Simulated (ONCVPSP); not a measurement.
# Copper: generating and testing an ONCV potential

Aim: build the potential from the settings below, then test how well it stands in for the atom: other configurations, scattering, ghost states and the plane-wave cutoff that it needs.

Method: ONCVPSP 4.0.1.1 (patched build), LDA (Perdew-Wang 92), scalar-relativistic.

## (1) The atom and the settings

The settings as typed:

- element: copper (Cu, Z = 29)
- type: optimised norm-conserving Vanderbilt (ONCV)
- frozen core: [Ne] 3s2
- valence charge: 17
- reference configuration: 3p6 3d10 4s0.75 4p0.25
- partial waves: 4s: rc 1.90 bohr, ncon 4, nbas 7, qcut 4.2 1/bohr, 2 projectors, debl 0.8 Ha; 3p+4p: rc 1.45 bohr, ncon 4, nbas 8, qcut 8 1/bohr, 2 projectors; 3d: rc 1.10 bohr, ncon 4, nbas 9, qcut 13.7 1/bohr, 2 projectors, debl 1.7 Ha
- local potential: polynomial inside 0.85 bohr (lpopt 5, dvloc0 2 Ha)
- core correction: not asked for

The nodes and maxima of the atom's own shells, from an earlier all-electron run, set the scale for the radii.

All-electron outer shells of the reference configuration (LDA (PZ), scalar-relativistic, ld1.x):

```csv
shell,level (eV),outermost node (bohr),outermost maximum (bohr)
2p,-916.99,–,0.16
3s,-114.73,0.29,0.61
3p,-72.62,0.26,0.62
3d,-5.90,–,0.60
4s,-5.29,0.89,2.24
4p,-1.14,0.97,3.43
```

## (2) Generation

The input, Cu.dat:

```
# ATOM AND REFERENCE CONFIGURATION
# atsym  z   nc   nv     iexc    psfile
  Cu 29.00    4    4  -001012      upf
#
#   n    l    f
    1    0    2.00
    2    0    2.00
    2    1    6.00
    3    0    2.00
    3    1    6.00
    3    2   10.00
    4    0    0.75
    4    1    0.25
#
# PSEUDOPOTENTIAL AND OPTIMIZATION
# lmax
    2
#
#   l,   rc,      ep,       ncon, nbas, qcut
    0    1.90    0.00    4    7    4.20
    1    1.45    0.00    4    8    8.00
    2    1.10    0.00    4    9   13.70
#
# LOCAL POTENTIAL
# lloc, lpopt,  rc(5),   dvloc0
    4    5    0.85    2.00
#
# VANDERBILT-KLEINMAN-BYLANDER PROJECTORs
# l, nproj, debl
    0    2    0.80
    1    2    1.00
    2    2    1.70
#
# MODEL CORE CHARGE
# icmod, fcfact, rcfact
    0    0.00    0.00
#
# LOG DERIVATIVE ANALYSIS
# epsh1, epsh2, depsh
   -4.00    5.00    0.02
#
# OUTPUT GRID
# rlmax, drl
    6.00    0.01
#
# TEST CONFIGURATIONS
# ncnf
    4
# nvcnf
#   n    l    f
    4
    3    1    6.00
    3    2   10.00
    4    0    1.00
    4    1    0.00
#
    4
    3    1    6.00
    3    2   10.00
    4    0    0.00
    4    1    0.00
#
    4
    3    1    6.00
    3    2    9.00
    4    0    0.00
    4    1    0.00
#
    4
    3    1    6.00
    3    2    7.00
    4    0    0.00
    4    1    0.00
#
```

Started as:

```bash
$ oncvpsp.x < Cu.dat > Cu.out
```

What the program wrote to Cu.out (without the consistency checks and plot data):

```text
ONCVPSP  (Optimized Norm-Conservinng Vanderbilt PSeudopotential)
scalar-relativistic version 4.0.1.1, modified

#   n    l    f        energy (Ha)
    1    0    2.00    -3.2464137E+02
    2    0    2.00    -3.8988751E+01
    2    1    6.00    -3.3698163E+01
    3    0    2.00    -4.2164253E+00
    3    1    6.00    -2.6687512E+00
    3    2   10.00    -2.1704459E-01
    4    0    0.75    -1.9406681E-01
    4    1    0.25    -4.1681010E-02

Reference configufation results
  iterations    32
  all-electron total energy (Ha)   -1.65222584D+03

Begin loop to  construct optimized pseudo wave functions
and semi-local pseudopoentials for all angular momenta

   Wellstate for l =  0  n =  5
     eigenvalue =   0.6059
     asymptotic potential =   1.1059
     half-point radius =  4.5511

Calculating optimized projector #   1

 for l=   0

    Fraction of norm inside rc  0.204838
    Optimizing pswf for qcut=   4.21 a_B^-1,  ecut=   8.85 Ha
    Residual kinetic energy error=  1.43D-05 Ha

    Energy error per electron        Cutoff
         Ha          eV             Ha
         0.01000     0.27211        3.55
         0.00100     0.02721        5.82
         0.00010     0.00272        7.49
         0.00001     0.00027        9.78

Calculating optimized projector #   2

 for l=   0

    Fraction of norm inside rc  0.175265
    Optimizing pswf for qcut=   4.21 a_B^-1,  ecut=   8.85 Ha
    Residual kinetic energy error=  4.57D-04 Ha

    Energy error per electron        Cutoff
         Ha          eV             Ha
         0.01000     0.27211        4.23
         0.00100     0.02721        6.58
         0.00010     0.00272       36.74
         0.00001     0.00027       47.27

Calculating optimized projector #   1

 for l=   1

    Fraction of norm inside rc  0.969564
    Optimizing pswf for qcut=   8.01 a_B^-1,  ecut=  32.10 Ha
    Residual kinetic energy error=  2.83D-04 Ha

    Energy error per electron        Cutoff
         Ha          eV             Ha
         0.01000     0.27211       24.64
         0.00100     0.02721       29.57
         0.00010     0.00272       57.61
         0.00001     0.00027      100.53

Calculating optimized projector #   2

 for l=   1

    Fraction of norm inside rc  0.014502
    Optimizing pswf for qcut=   8.01 a_B^-1,  ecut=  32.10 Ha
    Residual kinetic energy error=  2.47D-05 Ha

    Energy error per electron        Cutoff
         Ha          eV             Ha
         0.01000     0.27211       15.13
         0.00100     0.02721       22.91
         0.00010     0.00272       29.03
         0.00001     0.00027       36.08

   Wellstate for l =  2  n =  4
     eigenvalue =   1.4830
     asymptotic potential =   1.9830
     half-point radius =  2.4257

Calculating optimized projector #   1

 for l=   2

    Fraction of norm inside rc  0.656903
    Optimizing pswf for qcut=  13.70 a_B^-1,  ecut=  93.86 Ha
    Residual kinetic energy error=  2.28D-05 Ha

    Energy error per electron        Cutoff
         Ha          eV             Ha
         0.01000     0.27211       65.09
         0.00100     0.02721       76.70
         0.00010     0.00272       85.96
         0.00001     0.00027      248.09

Calculating optimized projector #   2

 for l=   2

    Fraction of norm inside rc  0.124470
    Optimizing pswf for qcut=  13.70 a_B^-1,  ecut=  93.86 Ha
    Residual kinetic energy error=  1.26D-05 Ha

    Energy error per electron        Cutoff
         Ha          eV             Ha
         0.01000     0.27211       62.51
         0.00100     0.02721       75.90
         0.00010     0.00272       85.94
         0.00001     0.00027       96.15

Construct Vanderbilt / Kleinmman-Bylander projectors

B matrix Hermiticity error, ll=   0
   1   2    2.8774E-05

  Orthonormal projector coefficients  8.5236E+00  1.3321E+00

B matrix Hermiticity error, ll=   1
   1   2    1.3568E-04

  Orthonormal projector coefficients -2.5387E+01 -1.3023E+00

B matrix Hermiticity error, ll=   2
   1   2    2.5967E-04

  Orthonormal projector coefficients -1.2828E+01 -3.6322E+00

Pseudoatom total energy -146.378624

Diagnostic tests using Vanderbilt-Kleinman-Bylander pseudopotentials
  1 or more projectors used as specified by nproj input data

   l    rcore       rmatch      e in        delta e   norm test  slope test

   0   1.9021843   1.9599387  -0.1940668  -0.0000003   1.0000187   1.0000117
   0   1.9021843   1.9599387   0.6059332   0.0000034   1.0001008   1.0001008

   1   1.4532604   1.4973846  -2.6687512   0.0000104   0.9996311   0.9996249
   1   1.4532604   1.4973846  -0.0416810   0.0000016   1.0000411   1.0000365

   2   1.1036626   1.1371722  -0.2170446  -0.0000045   1.0001363   1.0001398
   2   1.1036626   1.1371722   1.4829554  -0.0000034   1.0003364   1.0003364

 Testing for bound ghosts
   n   l    E NL Schr. Eq   E Basis Diag.   E Cutoff

       0                       -3.198433     51.39  WARNING - GHOST(-)
   1   0       -0.194067       -0.176488     51.39

       1                       -6.885796    144.26  WARNING - GHOST(-)
   2   1       -2.668741       -2.668738    144.26
   3   1       -0.041679        0.153800    144.26

   3   2       -0.217049       -0.201981    363.69

 Testing for highly-localized positive-energy ghosts
       l    <radius>/rc     E Basis Diag.   E Cutoff

Test configuration 0

   n   l     f        eae           eps        diff
   1   0  2.0000 -324.64137415
   2   0  2.0000  -38.98875082
   2   1  6.0000  -33.69816332
   3   0  2.0000   -4.21642526
   3   1  6.0000   -2.66875118   -2.66874076    1.04D-05
   3   2 10.0000   -0.21704459   -0.21704911   -4.52D-06
   4   0  0.7500   -0.19406681   -0.19406712   -3.05D-07
   4   1  0.2500   -0.04168101   -0.04167941    1.59D-06

    Total energies and differences
      AE_ref= -1.65222584D+03  AE_tst= -1.65222584D+03  dif=  0.00D+00
      PS_ref= -1.46378624D+02  PS_tst= -1.46378624D+02  dif= -6.82D-13
      PSP excitation error=  6.82D-13

Test configuration 1

   n   l     f        eae           eps        diff
   1   0  2.0000 -324.61996195
   2   0  2.0000  -38.96871653
   2   1  6.0000  -33.67802090
   3   0  2.0000   -4.19494765
   3   1  6.0000   -2.64713068   -2.64740609   -2.75D-04
   3   2 10.0000   -0.19566612   -0.19585886   -1.93D-04
   4   0  1.0000   -0.17853985   -0.17838622    1.54D-04

    Total energies and differences
      AE_ref= -1.65222584D+03  AE_tst= -1.65226354D+03  dif= -3.77D-02
      PS_ref= -1.46378624D+02  PS_tst= -1.46416302D+02  dif= -3.77D-02
      PSP excitation error= -2.31D-05

Test configuration 2

   n   l     f        eae           eps        diff
   1   0  2.0000 -324.93950587
   2   0  2.0000  -39.27851046
   2   1  6.0000  -33.98869132
   3   0  2.0000   -4.51415194
   3   1  6.0000   -2.96742625   -2.96647424    9.52D-04
   3   2 10.0000   -0.51474213   -0.51415408    5.88D-04

    Total energies and differences
      AE_ref= -1.65222584D+03  AE_tst= -1.65195377D+03  dif=  2.72D-01
      PS_ref= -1.46378624D+02  PS_tst= -1.46106246D+02  dif=  2.72D-01
      PSP excitation error= -3.17D-04

Test configuration 3

psatom: WARNING lschvkbb convergence error n,l,iter=   3   1   3
ea(ii),et,emin,emax -4.167941E-02 -4.584736E-02 -4.584736E-02 -4.584736E-02
run_config: WARNING for fully non-local PS atom, stg. 1
 WARNING no output for configuration 4

Test configuration 4

psatom: WARNING lschvkbb convergence error n,l,iter=   3   2   3
ea(ii),et,emin,emax -2.170491E-01 -2.387540E-01 -2.387540E-01 -2.387540E-01
run_config: WARNING for fully non-local PS atom, stg. 1
 WARNING no output for configuration 5
```

It took 5.3 s on 1 thread of Neoverse-N1, shared host.

All-electron and pseudo partial waves u(r) = r·R(r), from the program's wave files:

| r (bohr) | 3p AE | 3p PS |
| --- | --- | --- |
| 0.095 | -0.6077 | 0.0637 |
| 0.190 | -0.4511 | 0.2402 |
| 0.285 | 0.1708 | 0.4907 |
| 0.380 | 0.7345 | 0.7616 |
| 0.475 | 1.0814 | 0.9988 |
| 0.570 | 1.2263 | 1.1618 |
| 0.665 | 1.2308 | 1.2315 |
| 0.760 | 1.1535 | 1.2105 |
| 0.855 | 1.0364 | 1.1176 |
| 0.950 | 0.9057 | 0.9797 |
| 1.045 | 0.7767 | 0.8259 |
| 1.140 | 0.6573 | 0.6806 |
| 1.235 | 0.5508 | 0.5577 |
| 1.330 | 0.4581 | 0.4591 |
| 1.425 | 0.3790 | 0.3791 |
| 1.520 | 0.3121 | 0.3122 |
| 1.615 | 0.2562 | 0.2563 |
| 1.710 | 0.2097 | 0.2097 |
| 1.805 | 0.1712 | 0.1713 |
| 1.900 | 0.1396 | 0.1396 |
| 1.995 | 0.1136 | 0.1136 |
| 2.090 | 0.0923 | 0.0924 |
| 2.185 | 0.0750 | 0.0750 |
| 2.280 | 0.0608 | 0.0608 |
| 2.375 | 0.0493 | 0.0493 |
| 2.470 | 0.0399 | 0.0399 |

## (3) The configuration tests of the same run

2 tests gave no usable energy difference (3p6 3d9 4s0 4p0; 3p6 3d7 4s0 4p0).

Energies count from the reference configuration 3p6 3d10 4s0.75 4p0.25; the error is all-electron less pseudo.

```tsv
valence configuration	charge	ΔE all-electron (eV)	error AE − PS (meV)
3p6 3d10 4s1 4p0	0	-1.026	-0.6
3p6 3d10 4s0 4p0	+1	7.403	-8.6
```

## (4) Scattering by logarithmic derivatives

Taken from the files of the generation run. The phase is arctan(r·R′/R) of the radial function R, unwrapped, with energies in Ha. A pole is an energy at which the radial function vanishes at the test radius. The pseudo phase is shifted by a multiple of π to meet the all-electron one at the reference energy. Levels narrower than the energy grid can be missing from the poles. The last column is the largest difference on the grid between −0.5 and +0.5 Ha.

```tsv
channel	radius (bohr)	reference (Ha)	poles AE	poles PS	window around the reference with phases within 0.05 rad (Ha)	largest difference near zero (rad)
s	1.93	-0.19	2.24	-3.19, 2.22	-3.1 to 3.7	0.000
p	1.47	-0.04	-2.39	-2.39	below 1.8	0.001
d	1.12	-0.22	1.27	1.27	the whole range	0.000
```

Phases (rad) along the scan:

| E (Ha) | p AE | p PS | d AE | d PS |
| --- | --- | --- | --- | --- |
| -3.98 | 1.104 | 1.119 | 1.086 | 1.086 |
| -3.50 | 0.902 | 0.920 | 1.028 | 1.028 |
| -3.02 | -0.203 | -0.186 | 0.948 | 0.948 |
| -2.54 | -1.469 | -1.468 | 0.829 | 0.829 |
| -2.06 | -1.706 | -1.704 | 0.636 | 0.636 |
| -1.58 | -1.819 | -1.817 | 0.304 | 0.304 |
| -1.10 | -1.909 | -1.908 | -0.222 | -0.222 |
| -0.62 | -2.008 | -2.007 | -0.768 | -0.768 |
| -0.14 | -2.138 | -2.138 | -1.127 | -1.127 |
| 0.34 | -2.334 | -2.333 | -1.339 | -1.339 |
| 0.82 | -2.661 | -2.652 | -1.476 | -1.476 |
| 1.30 | -3.164 | -3.133 | -1.575 | -1.575 |
| 1.78 | -3.689 | -3.639 | -1.655 | -1.655 |
| 2.26 | -4.042 | -3.991 | -1.727 | -1.727 |
| 2.74 | -4.250 | -4.203 | -1.798 | -1.798 |
| 3.22 | -4.378 | -4.335 | -1.875 | -1.875 |
| 3.70 | -4.464 | -4.422 | -1.966 | -1.966 |
| 4.18 | -4.526 | -4.485 | -2.083 | -2.082 |
| 4.66 | -4.573 | -4.532 | -2.243 | -2.241 |

## (5) Plane-wave cutoff and ghosts

From the same output: the cutoffs (Ha) at which the residual kinetic energy of the hardest occupied pseudo-wave falls to 1 and 0.1 mHa per electron are 77 Ha and 86 Ha.

The program's own ghost test: GHOST(-) flagged for s at -87.0 eV, p at -187.4 eV; no localised positive-energy state flagged.

Cutoff (Ha) at which the first wave of each channel reaches a given error (Ha per electron):

```
  error    s      p      d
1.0e-02  3.6   24.6   65.1
3.2e-03  4.8   27.1   71.3
1.0e-03  5.8   29.6   76.7
3.2e-04  6.7   31.9   81.6
1.0e-04  7.5   57.6   86.0
3.2e-05  8.4   91.6   90.8
1.0e-05  9.8  100.5  248.1
```

## (6) Outcome

```
                                                quantity                                              value
  cutoffs for 1 and 0.1 mHa per electron, occupied waves                                    77 Ha and 86 Ha
                                            bound ghosts                    s at -87.03 eV, p at -187.37 eV
                                          GHOST(+) flags                                 none at low energy
                            largest test error (AE − PS)  -8.6 meV, for 3p6 3d10 4s0 4p0 (2 tests unsolved)
largest phase difference near zero energy, channels read                                          0.001 rad
```

A bound ghost (s, p) makes it unfit for use: electrons can fall into a state that the atom doesn't have. The worst unpolarised test, 3p6 3d10 4s0 4p0, is off by 8.6 meV on 7.4 eV; by total energies transferability rates as good where solved. Atomic tests can pass in spite of a ghost, since they solve only for the levels asked. Of the tests 2 gave no usable energy difference, which is a warning in itself. It counts as very hard, with 77 Ha needed at the looser tolerance. At the looser tolerance the 3d wave is the slowest; 3p needs 30 Ha. Near zero energy the phases of the channels with partial waves agree within 0.001 rad. The pseudo curves have a pole with no partner nearby in the atom's: s at -3.19 Ha. All of this concerns the isolated atom, not yet a solid.
